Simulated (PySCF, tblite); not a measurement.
# B₂H₄O₅, a fragment of a glass network (2-ring): NMR shifts, core binding energies and electronic excitations, part 2 of 2

tblite 0.8.0 and PySCF 2.14.0. Atoms count from 0, parts from 1. Earlier steps stand in the parts before.

### Step 5. Core holes by ΔSCF: SCAN, X2C

The job: settings as JSON, then the geometry in Å.

```
{"job": {"kind": "xps", "holes": 5}, "charge": 0, "multiplicity": 1}
O      2.505749     0.270544    -0.396035
B      1.245962    -0.191674    -0.193181
O      0.262967     0.766216    -0.016944
B     -1.063961     0.568585     0.203527
O     -1.916095     1.616507     0.355374
O     -1.560429    -0.709866     0.274800
O      0.993254    -1.525883    -0.169258
H      3.121453    -0.459985    -0.508189
H     -1.451469     2.456928     0.285574
H     -2.509208    -0.729737     0.433679
H      0.052421    -1.698312    -0.012800
```

Method: delta-SCF UKS SCAN, pcX-2 on the ionised atom, pcseg-1 elsewhere, spin-free X2C.

Standard output:

```text
ground state, core basis on atom 0 (O), 149 functions
  cycle   1  E = -428.32751079  |g| = 1.31e+00
  cycle   2  E = -427.90367449  |g| = 2.02e+00
  cycle   3  E = -428.62357567  |g| = 1.41e-01
  cycle   4  E = -428.62618192  |g| = 7.49e-02
  cycle   5  E = -428.62711500  |g| = 1.42e-02
  cycle   6  E = -428.62714960  |g| = 5.07e-03
  cycle   7  E = -428.62715363  |g| = 3.10e-03
  cycle   8  E = -428.62715503  |g| = 4.66e-04
  E(ground) = -428.64538678 Eh
hole in O 1s of atom 0
  cycle   1  E = -408.02231951  |g| = 2.21e+00
  cycle   2  E = -405.49058649  |g| = 2.58e+00
  cycle   3  E = -408.36204391  |g| = 1.04e+00
  cycle   4  E = -408.76525690  |g| = 3.73e-01
  cycle   5  E = -408.80062148  |g| = 1.96e-01
  cycle   6  E = -408.81234699  |g| = 9.03e-02
  cycle   7  E = -408.81528028  |g| = 2.02e-02
  cycle   8  E = -408.81541158  |g| = 8.21e-03
  cycle   9  E = -408.81543472  |g| = 2.94e-03
  cycle  10  E = -408.81543814  |g| = 7.42e-04
  cycle  11  E = -408.81543836  |g| = 2.49e-04
  E(ion) = -408.83438304 Eh   <S^2> = 0.7606   hole on atom = 1.000   binding energy = 539.085 eV
ground state, core basis on atom 1 (B), 149 functions
  cycle   1  E = -428.59756395  |g| = 8.42e-02
  cycle   2  E = -428.59609899  |g| = 1.16e-01
  cycle   3  E = -428.59851187  |g| = 1.65e-02
  cycle   4  E = -428.59854465  |g| = 9.33e-03
  cycle   5  E = -428.59856172  |g| = 2.09e-03
  cycle   6  E = -428.59856180  |g| = 3.20e-04
  E(ground) = -428.62073440 Eh
hole in B 1s of atom 1
  cycle   1  E = -420.93699104  |g| = 1.18e+00
  cycle   2  E = -418.58172085  |g| = 2.12e+00
  cycle   3  E = -421.04714666  |g| = 7.84e-01
  cycle   4  E = -421.27710595  |g| = 2.64e-01
  cycle   5  E = -421.30124214  |g| = 1.43e-01
  cycle   6  E = -421.30844016  |g| = 3.85e-02
  cycle   7  E = -421.30888158  |g| = 1.61e-02
  cycle   8  E = -421.30893814  |g| = 1.09e-02
  cycle   9  E = -421.30898191  |g| = 3.20e-03
  cycle  10  E = -421.30898513  |g| = 1.37e-03
  cycle  11  E = -421.30898678  |g| = 8.03e-04
  cycle  12  E = -421.30898702  |g| = 3.28e-04
  E(ion) = -421.33111010 Eh   <S^2> = 0.7675   hole on atom = 1.000   binding energy = 198.361 eV
ground state, core basis on atom 2 (O), 149 functions
  cycle   1  E = -428.62709747  |g| = 1.06e-01
  cycle   2  E = -428.62579417  |g| = 1.03e-01
  cycle   3  E = -428.62715554  |g| = 5.15e-02
  cycle   4  E = -428.62759433  |g| = 6.57e-03
  cycle   5  E = -428.62760339  |g| = 9.55e-04
  cycle   6  E = -428.62760105  |g| = 3.42e-04
  E(ground) = -428.64589478 Eh
hole in O 1s of atom 2
  cycle   1  E = -408.01865798  |g| = 2.23e+00
  cycle   2  E = -407.60741903  |g| = 2.18e+00
  cycle   3  E = -408.73116367  |g| = 5.27e-01
  cycle   4  E = -408.77025997  |g| = 3.84e-01
  cycle   5  E = -408.82335986  |g| = 5.01e-02
  cycle   6  E = -408.82362611  |g| = 4.16e-02
  cycle   7  E = -408.82427229  |g| = 3.54e-03
  cycle   8  E = -408.82427716  |g| = 1.90e-03
  cycle   9  E = -408.82427745  |g| = 9.60e-04
  cycle  10  E = -408.82427793  |g| = 4.77e-04
  E(ion) = -408.84310757 Eh   <S^2> = 0.7606   hole on atom = 1.000   binding energy = 538.861 eV
ground state, core basis on atom 3 (B), 149 functions
  cycle   1  E = -428.59682725  |g| = 1.06e-01
  cycle   2  E = -428.59387073  |g| = 1.61e-01
  cycle   3  E = -428.59845376  |g| = 1.88e-02
  cycle   4  E = -428.59849439  |g| = 1.24e-02
  cycle   5  E = -428.59852480  |g| = 2.19e-03
  cycle   6  E = -428.59852446  |g| = 4.18e-04
  E(ground) = -428.62055200 Eh
hole in B 1s of atom 3
  cycle   1  E = -420.92092230  |g| = 1.18e+00
  cycle   2  E = -418.71207437  |g| = 2.05e+00
  cycle   3  E = -421.03179255  |g| = 7.80e-01
  cycle   4  E = -421.25932971  |g| = 2.66e-01
  cycle   5  E = -421.28551028  |g| = 1.43e-01
  cycle   6  E = -421.29249331  |g| = 4.60e-02
  cycle   7  E = -421.29309581  |g| = 2.27e-02
  cycle   8  E = -421.29325889  |g| = 1.03e-02
  cycle   9  E = -421.29329833  |g| = 2.80e-03
  cycle  10  E = -421.29330244  |g| = 1.07e-03
  cycle  11  E = -421.29330258  |g| = 6.80e-04
  cycle  12  E = -421.29330278  |g| = 3.64e-04
  E(ion) = -421.31533663 Eh   <S^2> = 0.7679   hole on atom = 1.000   binding energy = 198.785 eV
ground state, core basis on atom 6 (O), 149 functions
  cycle   1  E = -428.62638135  |g| = 9.82e-02
  cycle   2  E = -428.62575219  |g| = 7.29e-02
  cycle   3  E = -428.62609468  |g| = 5.72e-02
  cycle   4  E = -428.62664176  |g| = 4.59e-03
  cycle   5  E = -428.62664587  |g| = 1.17e-03
  cycle   6  E = -428.62664666  |g| = 1.96e-04
  E(ground) = -428.64478224 Eh
hole in O 1s of atom 6
  cycle   1  E = -408.02372135  |g| = 2.22e+00
  cycle   2  E = -407.64450255  |g| = 2.15e+00
  cycle   3  E = -408.74395542  |g| = 4.91e-01
  cycle   4  E = -408.77311063  |g| = 3.65e-01
  cycle   5  E = -408.82100925  |g| = 5.09e-02
  cycle   6  E = -408.82152543  |g| = 3.53e-02
  cycle   7  E = -408.82198568  |g| = 5.19e-03
  cycle   8  E = -408.82199217  |g| = 3.31e-03
  cycle   9  E = -408.82199512  |g| = 1.40e-03
  cycle  10  E = -408.82199702  |g| = 3.39e-04
  E(ion) = -408.84125625 Eh   <S^2> = 0.7609   hole on atom = 1.000   binding energy = 538.881 eV
```

It took 31 s on 1 thread of Arm Neoverse V1, shared host; peak memory 0.53 GiB.

The holes in one table. −ε is the ground-state orbital energy:

```csv
hole,stands for,ΔSCF (eV),−ε (eV),⟨S²⟩
O1s on O0,O0,539.08,516.7,0.761
B1s on B1,B1,198.36,181.6,0.767
O1s on O2,O2,538.86,516.8,0.761
B1s on B3,B3,198.79,182.0,0.768
O1s on O6,O6,538.88,516.6,0.761
```

### Step 6. Excited states and response: CAM-B3LYP/def2-SVPD

Same as in step 5 but for these lines:

```diff
@@ -1,2 +1,2 @@
-{"job": {"kind": "xps", "holes": 5}, "charge": 0, "multiplicity": 1}
+{"job": {"kind": "uv", "xc": "CAM-B3LYP", "basis": "def2-SVPD", "nstates": 6, "ntriplets": 2, "ip": true}, "charge": 0, "multiplicity": 1}
 O      2.505749     0.270544    -0.396035
```

Method: TDDFT CAM-B3LYP/def2-SVPD, vertical, gas phase, core orbitals frozen in the response.

Standard output:

```text
coarse grid: 10088 points
cycle   1  E = -427.7740409045  dE =  1.272e+00  |g| = 1.213e+00  |ddm| = 5.608e+00
cycle   2  E = -427.7109487222  dE =  6.309e-02  |g| = 1.397e+00  |ddm| = 4.178e+00
cycle   3  E = -428.0484078284  dE = -3.375e-01  |g| = 5.237e-02  |ddm| = 2.188e+00
cycle   4  E = -428.0487809041  dE = -3.731e-04  |g| = 3.519e-02  |ddm| = 1.028e-01
cycle   5  E = -428.0489853340  dE = -2.044e-04  |g| = 1.040e-02  |ddm| = 4.539e-02
cycle   6  E = -428.0490055137  dE = -2.018e-05  |g| = 9.451e-04  |ddm| = 1.303e-02
cycle   7  E = -428.0490056731  dE = -1.594e-07  |g| = 7.071e-04  |ddm| = 3.103e-03
final grid: 99944 points
cycle   8  E = -428.1443142892  dE = -5.696e-05  |g| = 2.957e-03  |ddm| = 1.271e-01
cycle   9  E = -428.1443145312  dE = -2.420e-07  |g| = 3.038e-03  |ddm| = 1.382e-02
cycle  10  E = -428.1443160969  dE = -1.566e-06  |g| = 3.118e-04  |ddm| = 4.098e-03
cycle  11  E = -428.1443161166  dE = -1.971e-08  |g| = 1.810e-04  |ddm| = 9.094e-04
cycle  12  E = -428.1443161225  dE = -5.853e-09  |g| = 2.700e-05  |ddm| = 1.806e-04
cycle  13  E = -428.1443161227  dE = -2.274e-10  |g| = 6.340e-06  |ddm| = 6.820e-05
converged SCF energy = -428.1443161227

Static polarisability (au): isotropic 46.070, principal 34.416 47.869 55.926

Singlet excitations
state   eV       nm        f      main configurations
  1   8.1694    151.8   0.00083   H->L 0.50, H->L+1 0.39
  2   8.3071    149.3   0.00961   H-1->L 0.55, H-3->L 0.26
  3   8.5532    145.0   0.01219   H-3->L 0.54, H-1->L 0.29
  4   8.7396    141.9   0.04771   H-2->L 0.88
  5   9.0121    137.6   0.00425   H->L 0.26, H->L+1 0.23, H->L+3 0.14
  6   9.3652    132.4   0.00838   H-3->L+2 0.24, H-1->L+1 0.15, H->L 0.13

Triplet excitations (Tamm-Dancoff, eV): 7.9524 8.0667
Vertical ionisation energy (delta-SCF) = 11.9507 eV
```

It took 3 min on 1 thread of Arm Neoverse V1, shared host; peak memory 0.99 GiB.

The orbitals next to the gap, with their largest atomic shares:

```csv
orbital,eV,atoms
HOMO−3,-11.55,"O5 47 %, O4 28 %, B3 7 %"
HOMO−2,-11.36,"O2 42 %, O6 36 %, O4 6 %"
HOMO−1,-11.14,"O2 38 %, O4 25 %, O6 14 %"
HOMO,-10.80,"O0 46 %, O6 39 %, B1 8 %"
LUMO,0.26,"B3 42 %, B1 17 %, O5 11 %"
LUMO+1,1.02,"B1 34 %, O0 18 %, H7 11 %"
LUMO+2,1.42,"O4 32 %, O5 22 %, H8 14 %"
```

With each of the 6 states as a Gaussian band of 0.4 eV half-width at 1/e, the curve within the window shown has maxima at 142 nm (ε 2,600) L/(mol cm). Beyond the last state computed it falls off for lack of states. The curve at chosen wavelengths:

```json
{"nm": "128", "ε (L/mol/cm)": "215"}
{"nm": "129", "ε (L/mol/cm)": "290"}
{"nm": "131", "ε (L/mol/cm)": "470"}
{"nm": "132", "ε (L/mol/cm)": "581"}
{"nm": "134", "ε (L/mol/cm)": "881"}
{"nm": "135", "ε (L/mol/cm)": "1087"}
{"nm": "136", "ε (L/mol/cm)": "1333"}
{"nm": "138", "ε (L/mol/cm)": "1893"}
{"nm": "139", "ε (L/mol/cm)": "2162"}
{"nm": "141", "ε (L/mol/cm)": "2540"}
{"nm": "142", "ε (L/mol/cm)": "2610"}
{"nm": "143", "ε (L/mol/cm)": "2591"}
{"nm": "145", "ε (L/mol/cm)": "2319"}
{"nm": "146", "ε (L/mol/cm)": "2101"}
{"nm": "148", "ε (L/mol/cm)": "1605"}
{"nm": "149", "ε (L/mol/cm)": "1358"}
{"nm": "150", "ε (L/mol/cm)": "1129"}
{"nm": "152", "ε (L/mol/cm)": "742"}
{"nm": "153", "ε (L/mol/cm)": "587"}
{"nm": "155", "ε (L/mol/cm)": "351"}
{"nm": "156", "ε (L/mol/cm)": "265"}
{"nm": "157", "ε (L/mol/cm)": "196"}
{"nm": "159", "ε (L/mol/cm)": "102"}
{"nm": "160", "ε (L/mol/cm)": "72"}
{"nm": "162", "ε (L/mol/cm)": "34"}
{"nm": "163", "ε (L/mol/cm)": "22"}
```

Ground-state properties from the same run:

```csv
property,computed
dipole moment (D),1.70
polarisability (Å³),6.83
HOMO–LUMO gap (eV),11.06
−ε(HOMO) (eV),10.80
```

### Step 7. Summary of results

The summary covers parts 1 to 2.

| quantity | value |
| --- | --- |
| point group | Cs |
| rotational constants (main isotopes) | 5.46, 1.76, 1.33 GHz |
| $^{1}$H shifts against TMS (PBE0/pcSseg-2) | 5.90, 3.42, 3.18, 2.92 ppm |
| $^{17}$O shifts against H2O (PBE0/pcSseg-2) | 118.7, 93.2, 86.4, 85.4, 79.3 ppm |
| $^{11}$B shifts against BF3·OEt2 (PBE0/pcSseg-2) | 18.2, 17.9 ppm |
| O1s binding energies, SCAN/pcX-2 (standing for 3 of 5 atoms) | O0 539.08, O6 538.88, O2 538.86 eV |
| B1s binding energies, SCAN/pcX-2 | B3 198.79, B1 198.36 eV |
| lowest singlet (CAM-B3LYP/def2-SVPD) | 8.17 eV (152 nm), f = 0.001 |
| brightest single state of those computed | state 4, 8.74 eV, f = 0.048 |
| lowest triplet | 7.95 eV |
| vertical ionisation energy (ΔSCF) | 11.95 eV |

In words: Bonds broke on relaxing, so the results belong to the rearranged structure. The start of the PBE0/def2-SVP relaxation was shaken at random by about 0.01 Å, so part of the energy gained, and of the first lengths quoted, undoes that. The optimisation took 7 steps and gained 0.160 eV; among the close pairs (by a distance rule), O2–B3 changed most, from 1.301 to 1.360 Å (PBE0/def2-SVP). No frequency check was run at this level, so the end point may be a saddle. Shifts at one fixed geometry are not the observed spectrum, which averages over the motion. At PBE0/pcSseg-2: Shielding is most anisotropic at O2 (span 172 ppm, paramagnetic term -185 ppm). At SCAN/pcX-2: The O1s levels kept as sound span 0.22 eV, from O2 up to O0. Only 3 of the 5 O atoms are covered by sound results. At SCAN/pcX-2: B3 binds its B1s electron 0.42 eV more tightly than B1. The lowest singlet, at 8.17 eV, is HOMO→LUMO 0.50, HOMO→LUMO+1 0.39 and is dark; of the 6 states computed, the strongest absorption comes from state 4 at 8.74 eV. The lowest triplet lies 0.22 eV below the lowest singlet (triplets in Tamm-Dancoff, singlets in full TDDFT). ΔSCF puts the ionisation energy at 11.95 eV, 1.15 eV above −ε(HOMO). A capped cluster stands for the solid here, so long-range fields and strain are missing, and bands or shifts of the capping hydrogens have no counterpart in it.
